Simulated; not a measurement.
This script makes an atomisation energy of BrClH2Si, SMILES Cl[SiH2]Br with the Python package of the program (0.2.0).

`tae_brclh2si.py`:
```python
from collections import Counter

import dft as az

BASIS_SET = "def2-SVP"
XC = "r2scan"


def single_point(molecule, charge=0, unpaired=0):
    calc = molecule.calculation().basis(gaussian=BASIS_SET).functional(XC)
    if charge:
        calc = calc.charge(charge)
    if unpaired:
        calc = calc.spin("collinear", total=unpaired)
    report = calc.run().report
    if report["published_state_doubts"]:
        print("  doubts:", report["published_state_doubts"])
    return report["free_energy_ev"]

GEOMETRY = """
Cl   -0.90320   -0.53980    1.67080
Si    0.12740   -0.07440   -0.02600
Br   -1.02810    1.34860   -1.30390
H     0.43110   -1.33250   -0.76170
H     1.42270    0.52440    0.37950
"""


def main() -> None:
    brclh2si = az.Crystal.molecule()
    for line in GEOMETRY.strip().splitlines():
        symbol, *xyz = line.split()
        brclh2si = brclh2si.atom(symbol, [float(v) for v in xyz])

    unpaired = {"Cl": 1, "Si": 2, "Br": 1, "H": 1}
    counts = Counter(site.symbol for site in brclh2si.cartesian_sites)
    atom_energy = {s: single_point(az.Crystal.molecule().atom(s, (0, 0, 0)), 0, unpaired[s]) for s in counts}
    whole = single_point(brclh2si, 0, 0)
    for s, e in atom_energy.items():
        print(f"{s:2s} x{counts[s]}  {e:14.5f} eV")
    print(f"BrClH2Si: {whole:.5f} eV")
    split = sum(counts[s] * e for s, e in atom_energy.items()) - whole
    print(f"atomisation energy (no zero-point term): {96.485332 * split:.1f} kJ/mol, {split / sum(counts.values()):.3f} eV an atom")


if __name__ == "__main__":
    main()
```

What does it cost to take this molecule apart into atoms?

1407.9 kJ/mol from the electronic energies, without the zero-point term.

What the script printed:

Output of `python tae_brclh2si.py`:
```text
Cl x1    -12516.14886 eV
Si x1     -7870.75192 eV
Br x1    -70036.32571 eV
H  x2       -13.58417 eV
BrClH2Si: -90464.98682 eV
atomisation energy (no zero-point term): 1407.9 kJ/mol, 2.918 eV an atom
```

Notes:
- Total energies depend on the basis set; only differences at equal settings carry meaning.
- The geometry is a force-field or estimated start, not a minimum of this method, and the basis set is short of its limit. All parts are taken at fixed geometry, without zero-point energy.
- The spin-orbit lowering of heavy atoms is left out.
- It ran for 10 s on 1 thread of Arm Neoverse V1, on a shared host, peak memory 0.18 GiB.
